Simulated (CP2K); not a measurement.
**GeNH4Cl (SMILES [NH2][GeH2][Cl]) at B3LYP/6-31G(d) (spherical functions)**

Aim: the energy change on altering one bond length of GeNH4Cl at B3LYP/6-31G* (spherical functions), from 2 runs. 

Program for the calculation: CP2K 2026.2.

4 further runs of the same task are left out: 4 that didn't finish. Runs told in other sessions of the task aren't counted.

## 1. The molecule

The species is GeNH4Cl (7 atoms), meant as a singlet with charge 0. SMILES: `[NH2][GeH2][Cl]`. The coordinates come from a PBE0-D4/def2-TZVP relaxation. This is one conformer, not always the lowest.

Bond lengths: N1–Ge2 1.818 Å, Ge2–Cl3 2.176 Å, N1–H4 1.010 Å, N1–H5 1.010 Å, Ge2–H6 1.530 Å, Ge2–H7 1.530 Å. Angles: N1–Ge2–Cl3 112.8°, N1–Ge2–H6 108.7°, N1–Ge2–H7 108.7°, Cl3–Ge2–H6 105.8°, Cl3–Ge2–H7 105.8°, Ge2–N1–H4 115.0°, Ge2–N1–H5 115.0°, H6–Ge2–H7 115.1°, H4–N1–H5 109.1°.

## 2. A single-point energy at B3LYP/6-31G(d) (spherical functions)

job.inp reads:

```
&GLOBAL
    PROJECT job
    RUN_TYPE ENERGY
    PRINT_LEVEL MEDIUM
&END GLOBAL

&FORCE_EVAL
    METHOD QS
    &DFT
        BASIS_SET_FILE_NAME ./6_31gs.basis
        POTENTIAL_FILE_NAME POTENTIAL
        CHARGE 0
        MULTIPLICITY 1
        ! Quickstep
        &QS
            METHOD GAPW
            EPS_DEFAULT 1.0E-10
        &END QS
        ! real-space grids
        &MGRID
            CUTOFF 280
            REL_CUTOFF 50
            NGRIDS 4
        &END MGRID
        &POISSON
            PERIODIC NONE
            POISSON_SOLVER MULTIPOLE
        &END POISSON
        &SCF
            SCF_GUESS ATOMIC
            EPS_SCF 1.0E-07
            MAX_SCF 80
            ADDED_MOS 5
            &DIAGONALIZATION
                ALGORITHM STANDARD
            &END DIAGONALIZATION
            &MIXING
                METHOD DIRECT_P_MIXING
                ALPHA 0.4
            &END MIXING
        &END SCF
        ! functional
        &XC
            &XC_FUNCTIONAL
                &HYB_GGA_XC_B3LYP
                &END HYB_GGA_XC_B3LYP
            &END XC_FUNCTIONAL
            ! exact exchange
            &HF
                FRACTION 0.2
                &SCREENING
                    EPS_SCHWARZ 1.0E-10
                    SCREEN_ON_INITIAL_P F
                &END SCREENING
                &INTERACTION_POTENTIAL
                    POTENTIAL_TYPE COULOMB
                &END INTERACTION_POTENTIAL
                &MEMORY
                    MAX_MEMORY 1050
                &END MEMORY
            &END HF
        &END XC
        &PRINT
            &MOMENTS
                PERIODIC F
                REFERENCE COM
                MAX_MOMENT 1
            &END MOMENTS
            &MO ON
                ENERGIES T
                OCCUPATION_NUMBERS T
                NDIGITS 6
                &EACH
                    QS_SCF 0
                &END EACH
                ADD_LAST NUMERIC
            &END MO
            &LOWDIN ON
            &END LOWDIN
            &HIRSHFELD OFF
            &END HIRSHFELD
        &END PRINT
    &END DFT
    &SUBSYS
        ! box in angstrom
        &CELL
            ABC [angstrom] 10.6 9.9 10.2
            PERIODIC NONE
        &END CELL
        &COORD
            SCALED T
            N    0.41674057   0.61215657   0.42819118
            Ge   0.54625000   0.56041919   0.53367157
            Cl   0.52875943   0.35255051   0.60046569
            H    0.33108019   0.61329798   0.47163235
            H    0.41051415   0.56157071   0.34240686
            H    0.54430660   0.64744949   0.65759314
            H    0.66891981   0.56627778   0.45486765
        &END COORD
        &KIND N
            BASIS_SET 6-31Gs
            POTENTIAL ALL
            LEBEDEV_GRID 194
            RADIAL_GRID 100
        &END KIND
        &KIND Ge
            BASIS_SET 6-31Gs
            POTENTIAL ALL
            LEBEDEV_GRID 194
            RADIAL_GRID 100
        &END KIND
        &KIND Cl
            BASIS_SET 6-31Gs
            POTENTIAL ALL
            LEBEDEV_GRID 194
            RADIAL_GRID 100
        &END KIND
        &KIND H
            BASIS_SET 6-31Gs
            POTENTIAL ALL
            LEBEDEV_GRID 194
            RADIAL_GRID 100
        &END KIND
    &END SUBSYS
&END FORCE_EVAL
```

Run with:

```
$ OMP_NUM_THREADS=1 cp2k.psmp -i job.inp > job.out 2>&1
```

The log of the run:

```text
CP2K| version string:                                       CP2K version 2026.2
[...]
 GLOBAL| Method name                                                        CP2K
[...]
 GLOBAL| Run type                                                         ENERGY
[...]
 DFT| Spin restricted Kohn-Sham (RKS) calculation                            RKS
 DFT| Multiplicity                                                             1
[...]
 DFT| Charge                                                                   0
[...]
 FUNCTIONAL| HYB_GGA_XC_B3LYP:
[...]
 QS| Method:                                                                GAPW
[...]
 QS| Density cutoff [a.u.]:                                                140.0
[...]
 QS| Relative density cutoff [a.u.]:                                        25.0
[...]
                             - Atoms:                                          7
[...]
                             - Spherical basis functions:                     72
[...]
 Number of electrons:                                                         60
[...]
     1 P_Mix/Diag. 0.40E+00    8.8     0.70958392     -2594.5057433423 -2.59E+03
[...]
    14 DIIS/Diag.  0.12E-06    1.6     0.00000004     -2594.1588789091  1.36E-12
  *** SCF run converged in    14 steps ***
[...]
  Overlap energy of the core charge distribution:               0.00001334227131
  Self energy of the core charge distribution:               -787.21920782065149
  Core Hamiltonian energy:                                  -1974.54914040760718
  Hartree energy:                                             187.31925246925883
  Exchange-correlation energy:                                -17.48281366518212
  Hartree-Fock Exchange energy:                               -22.59976576841554
[...]
                     Mulliken Population Analysis
 #  Atom  Element  Kind  Atomic population                           Net charge
       1     N        1          7.759824                             -0.759824
       2     Ge       2         31.780279                              0.219721
       3     Cl       3         17.233373                             -0.233373
       4     H        4          0.664433                              0.335567
       5     H        4          0.663816                              0.336184
       6     H        4          0.948533                              0.051467
       7     H        4          0.949742                              0.050258
 # Total charge                             60.000000                 -0.000000
[...]
  Dipole moment [Debye]
    X= -0.7751976E+00 Y=  0.1429327E+01 Z= -0.1059873E+01  Total=      1.9409376
 ENERGY| Total FORCE_EVAL ( QS ) energy [hartree]          -2594.158878909065152
[...]
```

Wall time 30 s (1 thread of Arm Neoverse V1, shared host); peak memory 0.61 GiB.

## 3. The distorted shape

molecule.xyz reads:

```xyz
7

N     -1.443071     0.486499    -0.320787
Ge    -0.070271    -0.025701     0.755113
Cl    -0.255671    -2.083601     1.436413
H     -2.351071     0.497799     0.122313
H     -1.509071    -0.014301    -1.195787
H     -0.090871     0.835899     2.019113
H      1.880200     0.061300    -0.450600
```

qs.inp reads:

```
&FORCE_EVAL
 METHOD QS
 &DFT
  BASIS_SET_FILE_NAME ./6_31gs.basis
  POTENTIAL_FILE_NAME POTENTIAL
  &QS
   METHOD GAPW
   EPS_DEFAULT 1.0E-10
  &END QS
  &MGRID
   CUTOFF 280
   REL_CUTOFF 50
   NGRIDS 4
  &END MGRID
  &POISSON
   PERIODIC NONE
   POISSON_SOLVER MULTIPOLE
  &END POISSON
  &SCF
   SCF_GUESS ATOMIC
   EPS_SCF 1.0E-07
   MAX_SCF 150
   ADDED_MOS 3
   &DIAGONALIZATION
    ALGORITHM STANDARD
   &END DIAGONALIZATION
   &MIXING
    METHOD DIRECT_P_MIXING
    ALPHA 0.4
   &END MIXING
  &END SCF
  &XC
   &XC_FUNCTIONAL
    &HYB_GGA_XC_B3LYP
    &END HYB_GGA_XC_B3LYP
   &END XC_FUNCTIONAL
   &HF
    FRACTION 0.2
    &SCREENING
     EPS_SCHWARZ 1.0E-10
    &END SCREENING
    &MEMORY
     MAX_MEMORY 1050
    &END MEMORY
   &END HF
  &END XC
  &PRINT
   &MOMENTS
    PERIODIC F
    REFERENCE COM
    MAX_MOMENT 1
   &END MOMENTS
   &MO ON
    ENERGIES T
    OCCUPATION_NUMBERS T
    NDIGITS 6
    &EACH
     QS_SCF 0
    &END EACH
    ADD_LAST NUMERIC
   &END MO
   &LOWDIN ON
   &END LOWDIN
   &HIRSHFELD OFF
   &END HIRSHFELD
  &END PRINT
 &END DFT
 &SUBSYS
  &CELL
   ABC 11.2 9.9 10.2
   PERIODIC NONE
  &END CELL
  &TOPOLOGY
   COORD_FILE_NAME molecule.xyz
   COORD_FILE_FORMAT XYZ
   &CENTER_COORDINATES
   &END CENTER_COORDINATES
  &END TOPOLOGY
  &KIND N
   BASIS_SET 6-31Gs
   POTENTIAL ALL
   LEBEDEV_GRID 194
   RADIAL_GRID 100
  &END KIND
  &KIND Ge
   BASIS_SET 6-31Gs
   POTENTIAL ALL
   LEBEDEV_GRID 194
   RADIAL_GRID 100
  &END KIND
  &KIND Cl
   BASIS_SET 6-31Gs
   POTENTIAL ALL
   LEBEDEV_GRID 194
   RADIAL_GRID 100
  &END KIND
  &KIND H
   BASIS_SET 6-31Gs
   POTENTIAL ALL
   LEBEDEV_GRID 194
   RADIAL_GRID 100
  &END KIND
 &END SUBSYS
&END FORCE_EVAL
&GLOBAL
 PROJECT qs
 RUN_TYPE ENERGY
 PRINT_LEVEL MEDIUM
&END GLOBAL
```

Run with:

```
$ OMP_NUM_THREADS=1 cp2k.psmp qs.inp > qs.out
```

The log of the run:

```text
CP2K| version string:                                       CP2K version 2026.2
[...]
 GLOBAL| Method name                                                        CP2K
[...]
 GLOBAL| Run type                                                         ENERGY
[...]
 DFT| Spin restricted Kohn-Sham (RKS) calculation                            RKS
 DFT| Multiplicity                                                             1
[...]
 DFT| Charge                                                                   0
[...]
 FUNCTIONAL| HYB_GGA_XC_B3LYP:
[...]
 QS| Method:                                                                GAPW
[...]
 QS| Density cutoff [a.u.]:                                                140.0
[...]
 QS| Relative density cutoff [a.u.]:                                        25.0
[...]
                             - Atoms:                                          7
[...]
                             - Spherical basis functions:                     72
[...]
 Number of electrons:                                                         60
[...]
     1 P_Mix/Diag. 0.40E+00    8.9     0.67895058     -2594.3430840974 -2.59E+03
[...]
    15 DIIS/Diag.  0.67E-07    1.7     0.00000003     -2594.0884320339  4.55E-12
  *** SCF run converged in    15 steps ***
[...]
  Overlap energy of the core charge distribution:               0.00000762876219
  Self energy of the core charge distribution:               -787.21920782065149
  Core Hamiltonian energy:                                  -1974.73043038131823
  Hartree energy:                                             187.50673763698441
  Exchange-correlation energy:                                -17.39818056983866
  Hartree-Fock Exchange energy:                               -22.57228388262677
[...]
                     Mulliken Population Analysis
 #  Atom  Element  Kind  Atomic population                           Net charge
       1     N        1          7.753341                             -0.753341
       2     Ge       2         31.732945                              0.267055
       3     Cl       3         17.197077                             -0.197077
       4     H        4          0.659312                              0.340688
       5     H        4          0.655730                              0.344270
       6     H        4          0.932407                              0.067593
       7     H        4          1.069187                             -0.069187
 # Total charge                             60.000000                 -0.000000
[...]
  Dipole moment [Debye]
    X= -0.1856851E+01 Y=  0.1192333E+01 Z= -0.3934166E+00  Total=      2.2415017
 ENERGY| Total FORCE_EVAL ( QS ) energy [hartree]          -2594.088432033890513
[...]
```

Run time: 34 s. Hardware: 1 thread of Arm Neoverse V1, shared host; peak memory 0.66 GiB.

## 4. Summary of results

Level: B3LYP/6-31G* (spherical functions).

| quantity | value |
| --- | --- |
| first shape: total energy | -2594.15888 Eh |
| first shape: dipole moment | 1.94 D |
| first shape: HOMO energy | -7.43 eV |
| first shape: LUMO energy | 0.17 eV |
| first shape: HOMO–LUMO gap | 7.59 eV |
| distorted shape: total energy | -2594.08843 Eh |
| distorted shape: dipole moment | 2.24 D |
| distorted shape: HOMO energy | -7.60 eV |
| distorted shape: LUMO energy | -2.15 eV |
| distorted shape: HOMO–LUMO gap | 5.45 eV |
| energy change with the Ge2–H7 bond stretched from 1.530 to 2.295 Å | 1.917 eV |

**Reading.** With the Ge2–H7 bond stretched from 1.530 to 2.295 Å the energy rises by 1.92 eV (44 kcal/mol). The first shape isn't relaxed at this level, so the change isn't measured from a minimum.
